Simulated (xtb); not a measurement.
# One shape, several levels: H6SiSn (Sn(SiH3)H3)

We compute a comparison of 3 runs (GFN2-xTB, GFN1-xTB) of H6SiSn (Sn(SiH3)H3). 

The results are computed with xtb 6.7.1.

### 1 The system as given

The species is H6SiSn (8 atoms), typed as a singlet with charge 0. SMILES: `[H][Sn]([H])([H])[SiH3]`. The shape comes from GFN2-xTB, which is rough for such elements, and wasn't checked as a minimum.

Bond lengths: Sn1–Si2 2.512 Å, Si2–H3 1.455 Å, Si2–H4 1.455 Å, Si2–H5 1.455 Å, Sn1–H6 1.672 Å, Sn1–H7 1.672 Å, Sn1–H8 1.672 Å. Some angles: Sn1–Si2–H3 108.6°, Sn1–Si2–H4 108.6°, Sn1–Si2–H5 108.6°, Si2–Sn1–H6 116.0°, Si2–Sn1–H7 116.0°, Si2–Sn1–H8 116.0°, H3–Si2–H4 110.3°, H3–Si2–H5 110.3°, H4–Si2–H5 110.3°, H6–Sn1–H7 102.2°.

### 2 The energy at GFN2-xTB (run 1)

The input, coord:

```
$coord angs
    -0.0031200     0.0074000    -1.1547900  Sn
     0.0036300    -0.0086700     1.3574000  Si
     0.8022900     1.1134300     1.8263600  H
     0.5805000    -1.2646600     1.8119600  H
    -1.3681300     0.1163800     1.8259400  H
     1.4973500    -0.0064300    -1.8931000  H
    -0.7402200     1.3224500    -1.8786900  H
    -0.7723000    -1.2798900    -1.8950700  H
$end
```

The run is started by

```sh
$ xtb -v -- coord > xtb.out
```

Log:

```text
* xtb version 6.7.1
$$$$$$$$$$$$$$$$$$$$$$$$$$$$$$$$$$$$$$$$$$$$$$$$$$$$$$$$$$$$$$$$$$$$$$$$
 CONSTRAINTS & SCANS: DEBUG SECTION
$$$$$$$$$$$$$$$$$$$$$$$$$$$$$$$$$$$$$$$$$$$$$$$$$$$$$$$$$$$$$$$$$$$$$$$$
   ID    Z sym.   atoms
    1   50 Sn     1
    2   14 Si     2
    3    1 H      3-8
$$$$$$$$$$$$$$$$$$$$$$$$$$$$$$$$$$$$$$$$$$$$$$$$$$$$$$$$$$$$$$$$$$$$$$$$

[... 17 lines left out ...]
        zeta-weighting                 0.500000
[... 35 lines left out ...]
          :  -> wf. convergence          0.1000000E-03 e    :
[... 39 lines left out ...]
         :: total energy              -6.870149382811 Eh    ::
[... 80 lines left out ...]
          | TOTAL ENERGY               -6.870149382811 Eh   |
[... 4 lines left out ...]
------------------------------------------------------------------------
 unit  open   action     filename
   10 false : read       coord
   10 false : read       coord
   10 false : read       coord
   10 false : read       <dir>
   10 false : written    charges
   10 false : written    wbo
   10 false : written    xtbtopo.mol
   10 false : written    xtbrestart

------------------------------------------------------------------------
------------------------------------------------------------------------
 total:
 * wall-time:     0 d,  0 h,  0 min,  0.025 sec
 *  cpu-time:     0 d,  0 h,  0 min,  0.025 sec
 * ratio c/w:     0.999 speedup
 SCF:
 * wall-time:     0 d,  0 h,  0 min,  0.008 sec
 *  cpu-time:     0 d,  0 h,  0 min,  0.008 sec
 * ratio c/w:     0.998 speedup
```

Standard error:

```text
normal termination of xtb
```

Run time: 0.064 s. Hardware: 1 thread of Intel Xeon Platinum 8259CL at 2.50GHz (Skylake/Cascade Lake), shared host.

### 3 A single-point energy at GFN2-xTB (ddCOSMO cs2) (run 2)

coord is that of step 2.

The run is started by

```sh
$ xtb coord --uhf 0 --cosmo cs2 -v --sp > xtb.out 2> xtb.err
```

Log:

```text
* xtb version 6.7.1
$$$$$$$$$$$$$$$$$$$$$$$$$$$$$$$$$$$$$$$$$$$$$$$$$$$$$$$$$$$$$$$$$$$$$$$$
 CONSTRAINTS & SCANS: DEBUG SECTION
$$$$$$$$$$$$$$$$$$$$$$$$$$$$$$$$$$$$$$$$$$$$$$$$$$$$$$$$$$$$$$$$$$$$$$$$
   ID    Z sym.   atoms
    1   50 Sn     1
    2   14 Si     2
    3    1 H      3-8
$$$$$$$$$$$$$$$$$$$$$$$$$$$$$$$$$$$$$$$$$$$$$$$$$$$$$$$$$$$$$$$$$$$$$$$$

[... 17 lines left out ...]
        zeta-weighting                 0.500000
[... 48 lines left out ...]
          :  -> wf. convergence          0.1000000E-03 e    :
[... 39 lines left out ...]
         :: total energy              -6.882740299043 Eh    ::
[... 86 lines left out ...]
          | TOTAL ENERGY               -6.882740299043 Eh   |
[... 16 lines left out ...]
------------------------------------------------------------------------
------------------------------------------------------------------------
 total:
 * wall-time:     0 d,  0 h,  0 min,  0.134 sec
 *  cpu-time:     0 d,  0 h,  0 min,  0.134 sec
 * ratio c/w:     1.000 speedup
 SCF:
 * wall-time:     0 d,  0 h,  0 min,  0.114 sec
 *  cpu-time:     0 d,  0 h,  0 min,  0.114 sec
 * ratio c/w:     1.000 speedup
```

Standard error:

```text
normal termination of xtb
```

Run time: 0.18 s. Hardware: 1 thread of Intel Xeon Platinum 8259CL at 2.50GHz (Skylake/Cascade Lake), shared host.

### 4 Energy and gradient at GFN1-xTB (run 3)

The input, .CHRG:

```
0
```

The input, .UHF:

```
0
```

The input, coord:

```
$coord
     -0.005895945509      0.013983973322     -2.182236831457  sn
      0.006859705832     -0.016383925501      2.565114241567  si
      1.516108372526      2.104077758942      3.451320204972  h
      1.096986015345     -2.389861040769      3.424108148777  h
     -2.585391002884      0.219926326384      3.450526519999  h
      2.829581412708     -0.012150938981     -3.577440526529  h
     -1.398813071970      2.499068313511     -3.550209573073  h
     -1.459435486048     -2.418641569647     -3.581163286995  h
$end
```

The run is started by

```sh
$ xtb coord --json --grad --gfn 1 > coord.out 2> xtb.err
```

Log:

```text
* xtb version 6.7.1
   ID    Z sym.   atoms
    1   50 sn     1
    2   14 si     2
    3    1 h      3-8

           -------------------------------------------------
          |                Calculation Setup                |
           -------------------------------------------------

          program call               : xtb coord --json --grad --gfn 1
          coordinate file            : coord
          omp threads                :                     1

[... 40 lines left out ...]
          :  -> SCF convergence          0.1000000E-05 Eh   :
[... 13 lines left out ...]
   *** convergence criteria satisfied after 11 iterations ***
[... 87 lines left out ...]
 dipole moment from electron density (au)
[... 3 lines left out ...]
           -------------------------------------------------
          | TOTAL ENERGY               -7.570933397271 Eh   |
          | GRADIENT NORM               0.010336136155 Eh/α |
          | HOMO-LUMO GAP               5.236620864967 eV   |
           -------------------------------------------------

------------------------------------------------------------------------
------------------------------------------------------------------------
 total:
 * wall-time:     0 d,  0 h,  0 min,  0.016 sec
 *  cpu-time:     0 d,  0 h,  0 min,  0.016 sec
 * ratio c/w:     0.998 speedup
 SCF:
 * wall-time:     0 d,  0 h,  0 min,  0.009 sec
 *  cpu-time:     0 d,  0 h,  0 min,  0.009 sec
 * ratio c/w:     0.997 speedup
```

Standard error:

```text
normal termination of xtb
```

Run time: 0.042 s. Hardware: 1 thread of Intel Xeon Platinum 8259CL at 2.50GHz (Skylake/Cascade Lake), shared host.

### 5 Overview of the runs

```tsv
run	level	task	energy (Eh)	dipole moment (D)	HOMO energy (eV)	LUMO energy (eV)	wall time
1	GFN2-xTB	energy	-6.870149	3.04	-10.79	-6.03	0.064 s
2	GFN2-xTB (ddCOSMO cs2)	energy	-6.882740	3.50	-10.75	-5.98	0.18 s
3	GFN1-xTB	gradient	-7.570933	1.94	-11.65	-6.41	0.042 s
```

### 6 What came out

| quantity | value |
| --- | --- |
| run 3: total energy | -7.57093 Eh |
| run 3: dipole moment | 1.94 D |
| run 3: HOMO energy | -11.65 eV |
| run 3: LUMO energy | -6.41 eV |
| run 3: HOMO–LUMO gap | 5.24 eV |
| run 3: dispersion energy | -5.48 kJ/mol |
| run 3: largest force on an atom | 0.431 eV/Å |
| energy change from gas to solvent at fixed shape | -0.343 eV |

**Reading.** The solvent model (ddCOSMO, cs2) lowers the energy by 0.34 eV (−7.9 kcal/mol) at the same shape. The dipole moment runs from 1.94 D (GFN1-xTB) to 3.50 D (GFN2-xTB). Basis or surroundings differ between these two runs. The HOMO–LUMO gap runs from 4.76 eV (GFN2-xTB) to 5.24 eV (GFN1-xTB). All runs together took 0.29 s, the longest 0.18 s.
